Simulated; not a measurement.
**P2HIr2O2: two electronic states of one cell**

An SCF can end in more than one state. 

All numbers below are computed with an electronic-structure code (DFT, PBEsol, with U_eff = 3.37 eV on Ir d, plane waves, PAW).

## 1. The cell

Cell: a = 4.936 Å, b = 4.942 Å, c = 7.320 Å, α = 90.11°, β = 90.15°, γ = 60.14°. Nearest neighbours (Å): Ir1: 1 O at 1.80; Ir2: 1 O at 1.95; O3: 1 P at 1.56, 1 Ir at 1.80; O4: 1 P at 1.47, 1 Ir at 1.95; H5: 6 P at 3.27 to 3.42, 6 Ir at 3.51 to 3.69; P6: 1 O at 1.56; P7: 1 O at 1.47.

Coordinates:

```cif
data_structure
_symmetry_space_group_name_H-M 'P 1'
_symmetry_Int_Tables_number 1
_cell_length_a 4.9364
_cell_length_b 4.9418
_cell_length_c 7.3197
_cell_angle_alpha 90.109
_cell_angle_beta 90.146
_cell_angle_gamma 60.143
_cell_volume 154.86
loop_
_atom_site_label
_atom_site_type_symbol
_atom_site_fract_x
_atom_site_fract_y
_atom_site_fract_z
_atom_site_occupancy
Ir1 Ir 0.64629 0.66967 0.69873 1
Ir2 Ir 0.34811 0.30678 0.28727 1
O1 O 0.66465 0.67494 0.45317 1
O2 O 0.33200 0.35160 0.55210 1
H1 H 0.98884 0.00051 0.98846 1
P1 P 0.66181 0.65355 0.24028 1
P2 P 0.30469 0.35296 0.75274 1
```

The states: A, no atom with a moment over 0.3 μB (no spin polarisation); B, H5 up (collinear spin). Each run reads its own saved solution as saved_state.

## 2. State A: the run

input.yaml reads:

```yaml
crystal:
  lattice:
    - [2.472198, 4.272715, -0.00631]
    - [-2.477583, 4.275824, -0.004697]
    - [-0.002388, -0.00941, 7.319648]
  atoms:
    - { symbol: Ir, position: [0.646286, 0.669672, 0.698726] }
    - { symbol: Ir, position: [0.348112, 0.306776, 0.287268] }
    - { symbol: O, position: [0.664655, 0.674943, 0.453172] }
    - { symbol: O, position: [0.331997, 0.351598, 0.5521] }
    - { symbol: H, position: [0.988839, 0.000507, 0.988459] }
    - { symbol: P, position: [0.66181, 0.65355, 0.240276] }
    - { symbol: P, position: [0.304687, 0.352962, 0.752743] }
kpoints:
  mp_grid: { grid: [4, 4, 3], shift: [0.0, 0.0, 0.0] }
magnetization:
  spin_polarized: false
scf:
  occupations: { method: fermi_dirac }
  lower_state_search: "off"
  max_iter: 200
hamiltonian:
  pseudopotentials: { kind: paw }
  xc: pbesol
  hubbard:
    projectors: all-electron-ortho-atomic
    sites: [{ species: Ir, l: d, u_eff: 3.37 }]
    double_counting: amf
basis:
  ecutwfc: 420
  fft_grid_basis: typed
output:
  forces: true
  stress: true
  eigenvalues: true
  populations: true
  elf: true
  write_potential: true
  volumetric_format: npy
  dos:
    e_range: [-12, 8]
    de: 0.05
    projected: { site_lists: { H: [H], Ir: [Ir], O: [O], P: [P] } }
checkpoint:
  read: saved_state
```

The program printed (excerpt; [...] marks lines left out):

```text
Warning: checkpoint.read: basis.xc_grid differs: saved 1, current 2 (points along each axis for each point of the dense box; where the key is left out runs that use forces, runs that use the stress, dielectric runs by a finite field, finite-displacement phonons, runs of [...]
Warning: RAYON_NUM_THREADS=1 ignored (pool sized by the plan → 1); use --threads N
Ir: projections on atomic orbitals take those of the free atom [Kr 4d10 4f14] 5s2 5p6 5d7 6s2, of charge +0.00 (hamiltonian.pseudopotentials.projection_atoms); the dataset's partial waves leave at most 8.4e-5 of an orbital's norm unspanned inside its sphere
O: projections on atomic orbitals take those of the free atom [He] 2s2 2p4, of charge +0.00 (hamiltonian.pseudopotentials.projection_atoms); the dataset's partial waves leave at most 1.9e-8 of an orbital's norm unspanned inside its sphere
H: projections on atomic orbitals take those of the free atom 1s1, of charge +0.00 (hamiltonian.pseudopotentials.projection_atoms); the dataset's partial waves leave at most 1.2e-11 of an orbital's norm unspanned inside its sphere
P: projections on atomic orbitals take those of the free atom [Ne] 3s2 3p3, of charge +0.00 (hamiltonian.pseudopotentials.projection_atoms); the dataset's partial waves leave at most 1.0e-7 of an orbital's norm unspanned inside its sphere
[...]
Pseudopotentials: kind: paw
Pseudopotential: Ir, paw, valence charge 17, recommended cutoff 420 eV (normal), Ir.paw
Pseudopotential: O, paw, valence charge 6, recommended cutoff 420 eV (normal), O.paw
[...]
Symmetry: 1 space group operations
Space group: P1 (ITA 1), of the structure as read, at distance tolerance 5.4e-5 Å
k-points: 26 of 48 (time reversal used)
[...]
SCF iter   1: F=—  HF=-26203.265200 eV  |F-HF|=—  |Δ(HF+E_count)|=         —  Δρ=8.65e-3  dr2=9.11e-3  ethr=1.70e-5  ⟨swp⟩=3.0  Hψ=6070  notcnv=0
[...]
SCF iter   9: F=-26203.500848 eV  HF=-26203.500848 eV  |F-HF|=5.90e-8  |Δ(HF+E_count)|=   1.65e-7  Δρ=1.34e-5  dr2=9.50e-8  ethr=1.75e-10  ⟨swp⟩=11.5  Hψ=6765  notcnv=0
[...]
SCF converged after 9 iterations
Free energy (F): -26203.500848 eV
[...]
E sigma→0 (E₀):  -26203.417131 eV
Entropy (-TS):   -0.167434 eV (-23.919 meV/atom)
Fermi energy:    4.813970 eV
[...]
DFT+U double counting: amf (around mean field; hamiltonian.hubbard.double_counting)
--- Forces (eV/Å), atoms counted from 1 ---
  atom   1  Ir     0.08466239    -0.16608055     3.73116672
  atom   2  Ir     0.00444734     0.12356655    -1.03400599
  atom   3  O      0.06466359     0.27901536    -1.59963507
  atom   4  O      0.18217913     0.17063126    -4.30180840
  atom   5  H     -0.00594105     0.06762805    -0.05460730
  atom   6  P     -0.02386375    -0.22421536     0.93505396
  atom   7  P     -0.30615351    -0.25053172     2.32376841
[...]
--- Stress (GPa, compression-positive) ---
      -12.606995      -0.465952       0.299340
       -0.465953     -12.885732      -0.574472
        0.299341      -0.574469       5.272280
  P = ⅓ Tr σ = -6.7401 GPa (-67.401 kbar)
--- Band table (eV; the first three rows and the last of 26) ---
[...]
Occupation matrices written to <dir>
--- Löwdin populations: 7 sites ---
  site symbol       q [e]
     0     Ir     16.5574
     1     Ir     16.5588
     2      O      6.5751
     3      O      6.6354
     4      H      1.2258
     5      P      4.5441
     6      P      4.4154
  spilling = 0.008561 (of n_electrons = 57.000000)
```

It took 16 s on 1 thread of an x86-64 CPU, shared host; peak memory 0.53 GiB.

## 3. State A: levels and charges

States per cell by energy window, from dos.tsv and pdos.tsv (tetrahedra; eV from the Fermi level):

| from | to | total | H s | Ir s | Ir d | O p | P p |
| --- | --- | --- | --- | --- | --- | --- | --- |
| -7.0 | -6.0 | 7.99 | 0.03 | 0.36 | 0.79 | 3.85 | 1.51 |
| -6.0 | -5.0 | 4.01 | 0.00 | 0.01 | 0.55 | 2.29 | 0.83 |
| -5.0 | -4.0 | 0.00 | 0.00 | 0.00 | 0.00 | 0.00 | 0.00 |
| -4.0 | -3.0 | 0.03 | 0.00 | 0.00 | 0.01 | 0.00 | 0.01 |
| -3.0 | -2.0 | 6.38 | 0.19 | 0.36 | 3.78 | 0.24 | 1.73 |
| -2.0 | -1.0 | 8.22 | 0.23 | 0.16 | 6.54 | 0.68 | 0.44 |
| -1.0 | 0.0 | 6.10 | 0.75 | 0.49 | 3.38 | 0.68 | 0.50 |
| 0.0 | 1.0 | 3.36 | 0.36 | 0.23 | 1.20 | 0.30 | 1.04 |
| 1.0 | 2.0 | 5.74 | 0.32 | 0.17 | 2.34 | 0.60 | 1.68 |
| 2.0 | 3.0 | 1.95 | 0.04 | 0.43 | 0.26 | 0.12 | 0.78 |

Gathered by element (positive charge: electrons given up):

| element | atoms | Löwdin charge (e) |
| --- | --- | --- |
| Ir | 2 | +0.44 |
| O | 2 | -0.63 to -0.58 |
| H | 1 | -0.23 |
| P | 2 | +0.46 to +0.58 |

Löwdin charges rest on a small set of atomic orbitals that misses 0.9 % of the electrons, so they need not add up to the cell's charge and can differ from Bader's even in sign.

Occupation eigenvalues of the Hubbard shells:

| atom | shell | spin | eigenvalues |
| --- | --- | --- | --- |
| Ir1 | d | each | 0.30 0.85 0.86 0.92 0.94 |
| Ir2 | d | each | 0.24 0.87 0.88 0.95 0.95 |

## 4. Run from state B

Edit input.yaml of step 2 so:

```diff
@@ -16,3 +16,3 @@
 magnetization:
-  spin_polarized: false
+  spin_polarized: true
 scf:
```

The program printed (excerpt; [...] marks lines left out):

```text
Warning: checkpoint.read: basis.xc_grid differs: saved 1, current 2 (points along each axis for each point of the dense box; where the key is left out runs that use forces, runs that use the stress, dielectric runs by a finite field, finite-displacement phonons, runs of [...]
Warning: RAYON_NUM_THREADS=1 ignored (pool sized by the plan → 1); use --threads N
Ir: projections on atomic orbitals take those of the free atom [Kr 4d10 4f14] 5s2 5p6 5d7 6s2, of charge +0.00 (hamiltonian.pseudopotentials.projection_atoms); the dataset's partial waves leave at most 8.4e-5 of an orbital's norm unspanned inside its sphere
O: projections on atomic orbitals take those of the free atom [He] 2s2 2p4, of charge +0.00 (hamiltonian.pseudopotentials.projection_atoms); the dataset's partial waves leave at most 1.9e-8 of an orbital's norm unspanned inside its sphere
[...]
DFT+U double counting: amf (around mean field; hamiltonian.hubbard.double_counting)
--- Forces (eV/Å), atoms counted from 1 ---
  atom   1  Ir     0.18108975    -0.15490337     4.00357197
  atom   2  Ir     0.12281178     0.01674519    -1.59687479
  atom   3  O      0.04103585     0.34367928    -1.81493572
  atom   4  O      0.09254675     0.20356405    -3.46844342
  atom   5  H     -0.03429421     0.06685801    -0.03623634
  atom   6  P     -0.08352883    -0.23693846     0.52769672
  atom   7  P     -0.31966605    -0.23901506     2.38514107
[...]
--- Stress (GPa, compression-positive) ---
      -11.492223      -0.286879      -0.033753
       -0.286877     -11.604899      -0.231849
       -0.033760      -0.231847       7.978086
  P = ⅓ Tr σ = -5.0397 GPa (-50.397 kbar)
--- Band table (eV; the first three rows and the last of 52) ---
[...]
Occupation matrices written to <dir>
--- Löwdin populations: 7 sites ---
  site symbol       q [e]    m [muB]
     0     Ir     16.5526    -0.0158
     1     Ir     16.5219    -0.0313
     2      O      6.5885    -0.0419
     3      O      6.6573    -0.0159
     4      H      1.1161     0.6535
     5      P      4.6148    -0.1224
     6      P      4.4414    -0.0737
  spilling = 0.008898 (of n_electrons = 57.000000)
```

Run time: 2.1 min. Hardware: 1 thread of an x86-64 CPU, shared host; peak memory 0.64 GiB.

## 5. What state B looks like

Counts of states in windows (eV from the Fermi level; tetrahedra), total and projected:

| from | to | total | up | down | Ir s | Ir d | O p | P s | P p |
| --- | --- | --- | --- | --- | --- | --- | --- | --- | --- |
| -7.0 | -6.0 | 8.18 | 4.00 | 4.18 | 0.36 | 0.87 | 3.90 | 1.33 | 1.54 |
| -6.0 | -5.0 | 3.82 | 2.00 | 1.82 | 0.01 | 0.52 | 2.18 | 0.25 | 0.81 |
| -5.0 | -4.0 | 0.00 | 0.00 | 0.00 | 0.00 | 0.00 | 0.00 | 0.00 | 0.00 |
| -4.0 | -3.0 | 0.75 | 0.63 | 0.12 | 0.06 | 0.31 | 0.04 | 0.01 | 0.20 |
| -3.0 | -2.0 | 6.65 | 3.33 | 3.31 | 0.32 | 4.29 | 0.26 | 0.03 | 1.41 |
| -2.0 | -1.0 | 9.29 | 4.78 | 4.50 | 0.17 | 7.08 | 0.77 | 0.08 | 0.53 |
| -1.0 | 0.0 | 4.26 | 1.82 | 2.44 | 0.54 | 1.97 | 0.64 | 0.10 | 0.63 |
| 0.0 | 1.0 | 2.98 | 1.39 | 1.59 | 0.19 | 0.91 | 0.31 | 0.03 | 1.01 |
| 1.0 | 2.0 | 5.64 | 2.99 | 2.65 | 0.20 | 2.42 | 0.54 | 0.03 | 1.60 |
| 2.0 | 3.0 | 2.25 | 0.99 | 1.27 | 0.41 | 0.42 | 0.14 | 0.01 | 0.79 |
| 3.0 | 4.0 | 2.26 | 1.10 | 1.15 | 0.75 | 0.22 | 0.12 | 0.04 | 0.72 |
| 4.0 | 5.0 | 2.08 | 1.03 | 1.05 | 0.15 | 0.17 | 0.13 | 0.09 | 0.68 |

Gathered by element (positive charge: electrons given up):

| element | atoms | Löwdin charge (e) | sphere moment, size (μB) |
| --- | --- | --- | --- |
| Ir | 2 | +0.45 to +0.48 | 0.00 to 0.01 |
| O | 2 | -0.66 to -0.59 | 0.01 to 0.03 |
| H | 1 | -0.12 | 0.59 |
| P | 2 | +0.38 to +0.56 | 0.01 |

The Löwdin projection spills 0.9 % of the electrons and depends on the orbitals chosen; where it disagrees with Bader's partition, neither is an observable.

Eigenvalues of the corrected shells' occupation matrices:

| atom | shell | spin | eigenvalues |
| --- | --- | --- | --- |
| Ir1 | d | up | 0.27 0.85 0.86 0.93 0.94 |
| Ir1 | d | down | 0.26 0.86 0.89 0.91 0.94 |
| Ir2 | d | up | 0.17 0.88 0.89 0.95 0.95 |
| Ir2 | d | down | 0.19 0.89 0.91 0.94 0.95 |

The main site moments: H5 up.

## 6. Results

| state | free energy (meV/atom) | largest site moment (μB) | size of the net moment (μB/cell) | gap (eV) | pressure (GPa) | largest force (eV/Å) | SCF cycles |
| --- | --- | --- | --- | --- | --- | --- | --- |
| A | 26.7 | – | – | metal | -6.7 | 4.31 | 9 |
| B | 0.0 | 0.59 | 0.33 | metal | -5.0 | 4.01 | 34 |

**Reading.** State B wins by 26.7 meV per atom over A. At the same volume their pressures differ by 1.7 GPa, the state with the larger moments having the higher pressure, so it wants the larger volume, as magnetism tends to expand a lattice. Not all runs allow spin: where it is off, the gap in energy is mostly the cost of forbidding moments, not two ends of one search.

Caveats: an odd count of electrons without spin polarisation forces a partly filled band; the k mesh is coarse if the cell is a metal.
